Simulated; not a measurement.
# ZrPb3: candidate structures, part 4 of 4

Aim: relax 2 candidate structures of ZrPb3 by the same steps and rank them by energy.

DFT PBE, scalar-relativistic, plane waves, PAW. The steps go on from the part before.

## (8) Full relaxation (candidate B)

Contents of input.yaml:

```yaml
crystal:
  lattice:
    - [5.5075488864, 0.0, 0.0]
    - [-2.7537744432, 4.7696772482, 0.0]
    - [0.0, 0.0, 5.7187469302]
  atoms:
    - { symbol: Zr, position: [0.0, 0.0, 0.0] }
    - { symbol: Pb, position: [0.0, 0.0, 0.5] }
    - { symbol: Pb, position: [0.3333333333, 0.6666666667, 0.0] }
    - { symbol: Pb, position: [0.6666666667, 0.3333333333, 0.0] }
basis:
  ecutwfc: 420
kpoints:
  mp_grid: { grid: [12, 12, 8] }
hamiltonian:
  xc: pbe
scf:
  occupations: { method: gaussian, width: 0.1 }
output:
  forces: true
  stress: true
  eigenvalues: true
relax:
  adjacent_minimum: "off"
  f_tol: 0.01
  max_steps: 80
  cell: { stress_tol: 0.05 }
```

On the command line:

```sh
$ dft run input.yaml --threads 1 --pin off --max-ram 2560MiB --backend cpu --events-out ev --progress --plain --runs-dir out
```

The program printed:

```text
Warning: RAYON_NUM_THREADS=1 ignored (pool sized by the plan → 1); use --threads N
Engine: dft, x86_64-unknown-linux-gnu
Pseudopotentials: kind: paw
Pseudopotential: Zr, paw, valence charge 12, recommended cutoff 420 eV (normal), Zr.paw
Pseudopotential: Pb, paw, valence charge 14, recommended cutoff 420 eV (normal), Pb.paw
Functional definition: PBE
  parameter kappa = 0.804
  parameter beta = 0.06672455060314922
  exchange = pbe_x(kappa = kappa, mu = beta*pi^2/3)
  correlation = pbe_c(beta = beta)
Crystal: 4 atoms, lattice volume = 150.227 Å³
Basis set: ecut = 420 eV, 2953 PW (Γ), exchange–correlation on 80×80×80 points (8 copies of the dense FFT grid, shifted against one another)
Bands: 33, of which v1, the nominal top of the filled ones, is band 27 counted from 1 (26 counted from 0)
Symmetry: 24 space group operations
Space group: P6/mmm (ITA 191), of the structure as read, at distance tolerance 5.3e-5 Å
k-points: 95 of 1152
Non-local potential: Zr, projectors of the file, l = 0: 3, l = 1: 2, l = 2: 2, l = 3: 2
Non-local potential: Pb, projectors of the file, l = 0: 2, l = 1: 2, l = 2: 2, l = 3: 2
PAW form: soft (Blöchl's): semilocal exchange-correlation on the pseudo side does not see the compensation charge
PAW one-centre angular grid: Zr, 590 points (default); XC on 64 Gauss nodes
PAW one-centre angular grid: Pb, 590 points (default); XC on 64 Gauss nodes
Initial density: superposition of atomic densities (neutral atoms: chi_scale 0, normalization atom), corrected by the library's trained network
Initial wavefunctions: pseudopotential atomic-orbital guess
Functional: x = pbe(κ = 0.804, μ = 0.2195149727645171), c = pbe(β = 0.06672455060314922)
SCF iter   1: F=—  HF=-39901.503134 eV  |F-HF|=—  |Δ(HF+E_count)|=         —  Δρ=4.43e-3  dr2=7.84e-2  ethr=1.77e-3  ⟨swp⟩=7.2  Hψ=13672  notcnv=0
preconditioner: auto → LDOS  [metal: Δε(μ)=0.008 eV  Ē_g=14.070 eV  σ=0.100 eV  W_gap=0.04  n_scr=28 (ndim 8)  ℏωp=20.5 eV  f_vac=0.106  D(μ)=5.05/eV (n_scr^D=28)  β→1.0]
SCF iter   2: F=—  HF=-39901.493180 eV  |F-HF|=—  |Δ(HF+E_count)|=   9.95e-3  Δρ=1.44e-3  dr2=7.29e-3  ethr=1.45e-4  ⟨swp⟩=1.4  Hψ=3957  notcnv=0  defer=1
SCF iter   3: F=—  HF=-39901.493073 eV  |F-HF|=—  |Δ(HF+E_count)|=   1.07e-4  Δρ=7.18e-4  dr2=7.31e-4  ethr=1.35e-5  ⟨swp⟩=2.0  Hψ=3588  notcnv=0  defer=1
SCF iter   4: F=—  HF=-39901.492954 eV  |F-HF|=—  |Δ(HF+E_count)|=   1.19e-4  Δρ=2.65e-4  dr2=2.08e-4  ethr=1.35e-6  ⟨swp⟩=2.0  Hψ=5602  notcnv=0  defer=1
SCF iter   5: F=—  HF=-39901.492942 eV  |F-HF|=—  |Δ(HF+E_count)|=   1.14e-5  Δρ=5.84e-5  dr2=8.48e-6  ethr=3.85e-7  ⟨swp⟩=2.7  Hψ=5163  notcnv=0  defer=1
SCF iter   6: F=—  HF=-39901.492936 eV  |F-HF|=—  |Δ(HF+E_count)|=   6.74e-6  Δρ=1.87e-5  dr2=3.92e-7  ethr=1.57e-8  ⟨swp⟩=2.0  Hψ=5235  notcnv=0  defer=1
SCF iter   7: F=-39901.492936 eV  HF=-39901.492936 eV  |F-HF|=4.92e-9  |Δ(HF+E_count)|=   1.03e-7  Δρ=3.59e-6  dr2=3.04e-8  ethr=1.85e-10  ⟨swp⟩=9.9  Hψ=15787  notcnv=0
SCF 1 converged in 7 iterations: F = -39901.492936 eV  dr2 = 3.04e-8
relax step   1: F+E_penalty+E_count = -39901.49293584 eV  Δ(F+E_penalty+E_count) = +0.000e0 eV  max|allowed force component| = 3.978e-16 eV/Å  Δτ_max = 0.0000 Å  P = +0.111 GPa  Ω = 150.227 Å³  (7 SCF iters, dr2 threshold 1.00e-7 eV, accepted)
Crystal: 4 atoms, lattice volume = 150.768 Å³
Initial density: handed on by an earlier stage of this run
Initial wavefunctions: those handed on with the density
iter 1 solved again at ethr=1.36e-6 eV; its pass at ethr=3.10e-3 eV (dr2=7.36e-4 eV) is discarded
SCF iter   1: F=—  HF=-39901.493418 eV  |F-HF|=—  |Δ(HF+E_count)|=         —  Δρ=3.80e-4  dr2=7.86e-4  ethr=1.36e-6  ⟨swp⟩=2.8  Hψ=16756  notcnv=0
preconditioner: auto → LDOS  [metal: Δε(μ)=0.008 eV  Ē_g=14.021 eV  σ=0.100 eV  W_gap=0.05  n_scr=28 (ndim 8)  ℏωp=20.5 eV  f_vac=0.106  D(μ)=5.76/eV (n_scr^D=52)  β→1.0]
SCF iter   2: F=—  HF=-39901.493282 eV  |F-HF|=—  |Δ(HF+E_count)|=   1.36e-4  Δρ=2.30e-4  dr2=5.31e-5  ethr=1.36e-6  ⟨swp⟩=2.0  Hψ=5506  notcnv=0
SCF iter   3: F=—  HF=-39901.493275 eV  |F-HF|=—  |Δ(HF+E_count)|=   6.28e-6  Δρ=8.03e-5  dr2=2.75e-5  ethr=9.83e-8  ⟨swp⟩=2.0  Hψ=5689  notcnv=0
SCF iter   4: F=—  HF=-39901.493273 eV  |F-HF|=—  |Δ(HF+E_count)|=   2.55e-6  Δρ=3.91e-5  dr2=7.95e-6  ethr=5.09e-8  ⟨swp⟩=1.7  Hψ=3239  notcnv=0
SCF iter   5: F=—  HF=-39901.493272 eV  |F-HF|=—  |Δ(HF+E_count)|=   1.12e-6  Δρ=1.28e-5  dr2=5.98e-7  ethr=1.47e-8  ⟨swp⟩=2.0  Hψ=3500  notcnv=0
SCF iter   6: F=-39901.493271 eV  HF=-39901.493271 eV  |F-HF|=1.75e-8  |Δ(HF+E_count)|=   7.90e-8  Δρ=3.07e-6  dr2=2.77e-8  ethr=4.34e-10  ⟨swp⟩=6.1  Hψ=12106  notcnv=0
SCF 2 converged in 6 iterations: F = -39901.493271 eV  dr2 = 2.77e-8
relax step   2: F+E_penalty+E_count = -39901.49327146 eV  Δ(F+E_penalty+E_count) = -3.356e-4 eV  max|allowed force component| = 5.736e-16 eV/Å  Δτ_max = 0.0000 Å  P = -0.025 GPa  Ω = 150.768 Å³  energy of the carried Pulay correction = -5.336e-5 eV  (6 SCF iters, dr2 threshold 2.34e-7 eV, accepted)
Crystal: 4 atoms, lattice volume = 150.664 Å³
iter 1 solved again at ethr=4.64e-8 eV; its pass at ethr=3.10e-3 eV (dr2=2.50e-5 eV) is discarded
SCF iter   1: F=—  HF=-39901.493305 eV  |F-HF|=—  |Δ(HF+E_count)|=         —  Δρ=6.73e-5  dr2=2.68e-5  ethr=4.64e-8  ⟨swp⟩=3.0  Hψ=17432  notcnv=0
preconditioner: auto → LDOS  [metal: Δε(μ)=0.004 eV  Ē_g=14.013 eV  σ=0.100 eV  W_gap=0.02  n_scr=28 (ndim 8)  ℏωp=20.5 eV  f_vac=0.106  D(μ)=5.76/eV (n_scr^D=52)  β→1.0]
SCF iter   2: F=—  HF=-39901.493299 eV  |F-HF|=—  |Δ(HF+E_count)|=   5.44e-6  Δρ=3.86e-5  dr2=1.47e-6  ethr=4.64e-8  ⟨swp⟩=2.0  Hψ=3744  notcnv=0
SCF iter   3: F=—  HF=-39901.493295 eV  |F-HF|=—  |Δ(HF+E_count)|=   4.17e-6  Δρ=1.60e-5  dr2=1.03e-6  ethr=2.72e-9  ⟨swp⟩=2.0  Hψ=5700  notcnv=0
SCF iter   4: F=—  HF=-39901.493295 eV  |F-HF|=—  |Δ(HF+E_count)|=   1.18e-7  Δρ=7.22e-6  dr2=2.67e-7  ethr=1.91e-9  ⟨swp⟩=1.7  Hψ=3236  notcnv=0
SCF iter   5: F=—  HF=-39901.493295 eV  |F-HF|=—  |Δ(HF+E_count)|=   3.51e-8  Δρ=2.26e-6  dr2=1.68e-8  ethr=4.94e-10  ⟨swp⟩=2.0  Hψ=3511  notcnv=0
SCF iter   6: F=-39901.493295 eV  HF=-39901.493295 eV  |F-HF|=2.47e-10  |Δ(HF+E_count)|=   1.88e-9  Δρ=4.94e-7  dr2=5.51e-10  ethr=1.33e-11  ⟨swp⟩=4.8  Hψ=10510  notcnv=0
SCF 3 converged in 6 iterations: F = -39901.493295 eV  dr2 = 5.51e-10
relax step   3: F+E_penalty+E_count = -39901.49329511 eV  Δ(F+E_penalty+E_count) = -2.365e-5 eV  max|allowed force component| = 7.494e-16 eV/Å  Δτ_max = 0.0000 Å  P = +0.000 GPa  Ω = 150.664 Å³  energy of the carried Pulay correction = -4.329e-5 eV  (6 SCF iters, dr2 threshold 7.20e-9 eV, accepted)
Initial wavefunctions: pseudopotential atomic-orbital guess (no wavefunctions were taken with the density)
iter 1 solved again at ethr=1.02e-7 eV; its pass at ethr=3.10e-3 eV (dr2=5.53e-5 eV) is discarded
SCF iter   1: F=—  HF=-39901.493341 eV  |F-HF|=—  |Δ(HF+E_count)|=         —  Δρ=7.48e-6  dr2=6.10e-9  ethr=1.02e-7  ⟨swp⟩=3.6  Hψ=23105  notcnv=0
eigensolver tolerance schedule: the retry pair's looser diagonalisation over-reported the residual by 9053.33 of it (diagonalisation noise at 0.43 of the residual, at the tolerance the schedule requests for it); recorded, not acted on — ethr = c·dr2/N_el stays at c = 1.0e-1
preconditioner: auto → LDOS  [metal: Δε(μ)=0.004 eV  Ē_g=14.014 eV  σ=0.100 eV  W_gap=0.02  n_scr=28 (ndim 8)  ℏωp=20.5 eV  f_vac=0.106  D(μ)=5.75/eV (n_scr^D=52)  β→1.0]
SCF iter   2: F=—  HF=-39901.493339 eV  |F-HF|=—  |Δ(HF+E_count)|=   2.14e-6  Δρ=1.03e-6  dr2=1.09e-9  ethr=1.13e-11  ⟨swp⟩=3.4  Hψ=7985  notcnv=0
SCF iter   3: F=—  HF=-39901.493339 eV  |F-HF|=—  |Δ(HF+E_count)|=   1.19e-9  Δρ=3.38e-7  dr2=2.04e-10  ethr=2.03e-12  ⟨swp⟩=2.0  Hψ=5303  notcnv=0
SCF iter   4: F=-39901.493339 eV  HF=-39901.493339 eV  |F-HF|=2.91e-11  |Δ(HF+E_count)|=  7.64e-10  Δρ=1.07e-7  dr2=2.96e-11  ethr=1.00e-12  ⟨swp⟩=7.2  Hψ=13915  notcnv=0
SCF 4 converged in 4 iterations: F = -39901.493339 eV  dr2 = 2.96e-11
relax step   4: F+E_penalty+E_count = -39901.49333919 eV  Δ(F+E_penalty+E_count) = -4.408e-5 eV  max|allowed force component| = 7.494e-16 eV/Å  Δτ_max = 0.0000 Å  P = +0.000 GPa  Ω = 150.664 Å³  stress off target by 7.95e-4 GPa  SCF on the basis re-selected at this cell (its energy is not comparable with the rows above)  (4 SCF iters)
basis re-selected at this cell: Δ(F+E_penalty+E_count) = -4.408e-5 eV, ΔP = +0.000 GPa vs the last step (what re-selecting the basis moved, of the pressure what is left beyond the Pulay correction that the steps carried, after the strain that the cell walked since its last selection, with what the two solves' SCF thresholds leave and, on support functions, any second-order correction that the steps lacked; it is no measure of the basis error at this ecutwfc). This SCF's stress stands 7.95e-4 GPa from its target on what of the cell is left free (relax.cell.stress_tol is 5.00e-2 GPa) and its largest allowed force component is 7.49e-16 eV/Å (relax.f_tol is 1.00e-2 eV/Å): within both
SCF converged after 4 iterations
Free energy (F): -39901.493339 eV
Harris-Foulkes:  -39901.493339 eV  (|F-HF|=2.91e-11)
Internal energy: -39901.464572 eV  (E = F + TS)
E sigma→0 (E₀):  -39901.478955 eV
Entropy (-TS):   -0.028768 eV (-7.192 meV/atom)
Fermi energy:    7.663494 eV
--- Per-component energies (eV) ---
  E_band       = -412.939850
  E_kinetic    = 1200.379802
  E_local      = -5112.054519  (includes V_loc(G=0)·N_el)
  E_nonlocal   = 1129.875819
  E_hartree    = 2023.025903
  E_xc         = -820.235568
  E_vxc        = -583.804482  (∫ρ·V_xc dr)
  E_paw        = -34175.982374  (= ΣΔE_a)
  E_vpaw       = -1093.388533  (= ΣTr[D̂ρ^β])
  E_aug_tail   = 0.000162  (compensation charges beyond the density's cutoff)
  E_ewald      = -4146.473797
  E_smearing   = -0.028768  (= −TS)
  E_closure    = 0.000000  (closes the sum)
  Σ components = -39901.493339   (vs F -39901.493339, Δ=0.00e0)
--- Forces (eV/Å), atoms counted from 1 ---
  atom   1  Zr    -0.00000000    -0.00000000     0.00000000
  atom   2  Pb    -0.00000000     0.00000000     0.00000000
  atom   3  Pb    -0.00000000     0.00000000     0.00000000
  atom   4  Pb     0.00000000    -0.00000000    -0.00000000
  max |Σ_I F_I| component: 3.70e-17 eV/Å
--- Stress (GPa, compression-positive) ---
        0.000729      -0.000000       0.000000
        0.000000       0.000729      -0.000000
        0.000000      -0.000000      -0.000795
  P = ⅓ Tr σ = 0.0002 GPa (0.002 kbar)
--- Band table (eV; the first three rows and the last of 95) ---
  k-point 0: bands = ["-41.4049", "-19.5065", "-19.5065", "-19.3966", "-9.3291", "-9.2050", "-9.2050", "-9.2044", "-9.2044", "-9.0727", "-9.0727", "-9.0669", "-9.0401", "-9.0401", "-8.9766", "-8.9635", "-8.9635", "-8.8842", "-8.8842", "-2.5931", "-0.2829", "1.7699", "5.0882", "5.0882", "5.7428", "7.7586", "7.7586", "8.5605", "8.5605", "10.1379", "10.4036", "10.8260", "11.0457"]
  k-point 1: bands = ["-41.4049", "-19.5066", "-19.5066", "-19.4001", "-9.3290", "-9.2054", "-9.2054", "-9.2044", "-9.2044", "-9.0721", "-9.0721", "-9.0667", "-9.0404", "-9.0404", "-8.9640", "-8.9631", "-8.9631", "-8.8835", "-8.8835", "-2.5681", "-0.2815", "1.7740", "5.0928", "5.0928", "5.7094", "7.6268", "7.6268", "8.6905", "8.6905", "9.1844", "10.7060", "10.7619", "11.0735"]
  k-point 2: bands = ["-41.4047", "-19.5069", "-19.5069", "-19.4086", "-9.3286", "-9.2062", "-9.2062", "-9.2044", "-9.2044", "-9.0705", "-9.0705", "-9.0664", "-9.0412", "-9.0412", "-8.9623", "-8.9623", "-8.9336", "-8.8817", "-8.8817", "-2.5059", "-0.2781", "1.7840", "5.1042", "5.1042", "5.6646", "7.3987", "7.3987", "8.0241", "8.9136", "8.9136", "10.4518", "10.8768", "11.1388"]
  k-point 94: bands = ["-41.4045", "-19.5082", "-19.5082", "-19.4207", "-9.3723", "-9.2971", "-9.2971", "-9.2247", "-9.1389", "-9.1389", "-9.0475", "-9.0252", "-9.0252", "-8.9620", "-8.9620", "-8.8895", "-8.8824", "-8.8824", "-8.8746", "-0.7679", "-0.7679", "-0.0706", "3.7651", "5.7057", "5.7057", "6.1859", "7.5831", "7.5831", "9.6811", "9.6811", "10.9039", "10.9039", "11.0032"]
--- Relaxed structure (3 steps of the walk, 3 accepted, 1 SCFs on fresh bases) ---
  F+E_penalty+E_count = -39901.49333919 eV   max|allowed force component| = 7.494e-16 eV/Å   (the final SCF, on the basis selected at the relaxed cell)
  cell:  # Å, volume = 150.6644 Å³
    - [5.507787918934601, -5.320896788517516e-33, -2.9218340739172843e-19]
    - [-2.7538939594673004, 4.769884256454391, 1.4609170369586559e-19]
    - [-3.033877680512541e-19, 1.6574811846195702e-33, 5.734894775947382]
  atoms:
    - { symbol: Zr, position: [-1.9769422353441976e-34, 3.953740066142707e-35, 0.0] }
    - { symbol: Pb, position: [-3.6111186457260672e-34, -1.1188243165893209e-34, 0.49999999999999994] }
    - { symbol: Pb, position: [0.3333333333333333, 0.6666666666666667, 3.3816681320983417e-35] }
    - { symbol: Pb, position: [0.6666666666666667, 0.3333333333333333, -3.3101920919155616e-35] }
```

Run time: 96 s. Hardware: 1 thread of Intel Xeon Platinum 8375C at 2.90GHz (Ice Lake), shared host; peak memory 0.7 GiB.

Relaxation path:

```
step  E - E(step 1) (eV/cell)  largest force component (eV/Å)  pressure (GPa)  volume (Å³)
   1                   0.0000                          0.0000            0.11       150.23
   2                  -0.0003                          0.0000           -0.03       150.77
   3                  -0.0004                          0.0000            0.00       150.66
   4                  -0.0004                          0.0000            0.00       150.66
```

Step 1 is the start. Step 4 repeats the geometry before it on a plane-wave basis chosen anew for that cell, so its energy need not be comparable with the rows above.

|  | before | after | change |
| --- | --- | --- | --- |
| a (Å) | 5.508 | 5.508 | 0.0 % |
| b (Å) | 5.508 | 5.508 | 0.0 % |
| c (Å) | 5.719 | 5.735 | +0.3 % |
| volume (Å³/atom) | 37.56 | 37.67 | +0.3 % |
| shortest distance (Å) | 2.859 | 2.867 | +0.3 % |
| space group (0.01 Å) | P6/mmm | P6/mmm | same |

Forces and stress were held to the start's 24 operations: a distortion of lower symmetry was not tested.

## (9) Variant: ecutwfc 200 eV, pseudopotentials.kind nc

Contents of input.yaml:

```yaml
crystal:
  lattice:
    - [5.5077879189, 0.0, 0.0]
    - [-2.7538939595, 4.7698842565, 0.0]
    - [0.0, 0.0, 5.7348947759]
  atoms:
    - { symbol: Zr, position: [0.0, 0.0, 0.0] }
    - { symbol: Pb, position: [0.0, 0.0, 0.5] }
    - { symbol: Pb, position: [0.3333333333, 0.6666666667, 0.0] }
    - { symbol: Pb, position: [0.6666666667, 0.3333333333, 0.0] }
basis:
  ecutwfc: "200 eV"
kpoints:
  mp_grid: { grid: [12, 12, 8] }
hamiltonian:
  xc: pbe
  pseudopotentials: { kind: nc }
scf:
  occupations: { method: gaussian, width: 0.1 }
output:
  forces: true
  eigenvalues: true
  stress: true
```

On the command line:

```sh
$ dft run input.yaml --threads 1 --pin off --max-ram 2560MiB --backend cpu --events-out ev --progress --plain --runs-dir out
```

The program printed, shortened:

```text
Warning: basis.ecutwfc = 200 eV is below the records' recommended 897.975746 eV, and the density's cutoff is lower with it unless basis.ecutrho_ratio is high enough to keep the records' density cutoff: compare with a run at a higher cutoff
Warning: RAYON_NUM_THREADS=1 ignored (pool sized by the plan → 1); use --threads N
[...]
Pseudopotentials: kind: nc
Pseudopotential: Zr, nc, valence charge 12, recommended cutoff 897.975746 eV (normal), Zr.nc.paw
Pseudopotential: Pb, nc, valence charge 14, recommended cutoff 850 eV (normal), Pb.nc.paw
[... 1 set-up line as earlier in the session ...]
[...]
E sigma→0 (E₀):  -7739.963419 eV
Entropy (-TS):   -0.026490 eV (-6.623 meV/atom)
Fermi energy:    9.007683 eV
[...]
--- Forces (eV/Å), atoms counted from 1 ---
  atom   1  Zr     0.00000000    -0.00000000     0.00000000
  atom   2  Pb     0.00000000     0.00000000     0.00000000
  atom   3  Pb     0.00000000     0.00000000     0.00000000
  atom   4  Pb    -0.00000000    -0.00000000     0.00000000
[...]
--- Stress (GPa, compression-positive) ---
        6.327038      -0.000000       0.000000
       -0.000000       6.327038       0.000000
        0.000000       0.000000       2.992206
  P = ⅓ Tr σ = 5.2154 GPa (52.154 kbar)
--- Band table (eV; the first three rows and the last of 95) ---
[...]
```

Wall time 18 s (1 thread of Intel Xeon Platinum 8375C at 2.90GHz (Ice Lake), shared host); peak memory 0.36 GiB.

| run | ending | energy change | pressure (GPa) | gap (eV) | force (eV/Å) | cycles | time |
| --- | --- | --- | --- | --- | --- | --- | --- |
| step 8 | converged | - | 0.0 | 0.00 | 0.00 | - | 96 s |
| variant | converged | not comparable | 5.2 | 0.00 | 0.00 | 9 | 18 s |

After a change of potentials the difference of the totals has no physical meaning; the pressure goes from 0.0 to 5.2 GPa. The cutoff changed too. The cutoff is under what these potentials recommend, as the log warns, so basis error is mixed in.

## (10) Ranking

The summary covers parts 1 to 4.

Formation energies count from the elements, computed with the same settings in runs not shown here.

| candidate | start | space group at the end | atoms | volume (Å³/atom) | energy above the lowest (meV/atom) | gap on the mesh (eV) | formation energy (eV/atom) |
| --- | --- | --- | --- | --- | --- | --- | --- |
| A | A15 type (Pm-3n, No. 223) | Pm-3n | 8 | 27.84 | 0.0 | 0.00 | +0.189 |
| B | Li3N type (P6/mmm, No. 191) | P6/mmm | 4 | 37.67 | 209.2 | 0.00 | +0.398 |

**Reading.** The lowest is A, in Pm-3n; B follows 209 meV/atom higher. Other structures, not tried here, may lie lower. The lowest formation energy here, +0.19 eV/atom, is positive, so the elements lie lower than the structures tried; another structure of the compound can lie lower. The runs treat Pb without spin-orbit coupling.
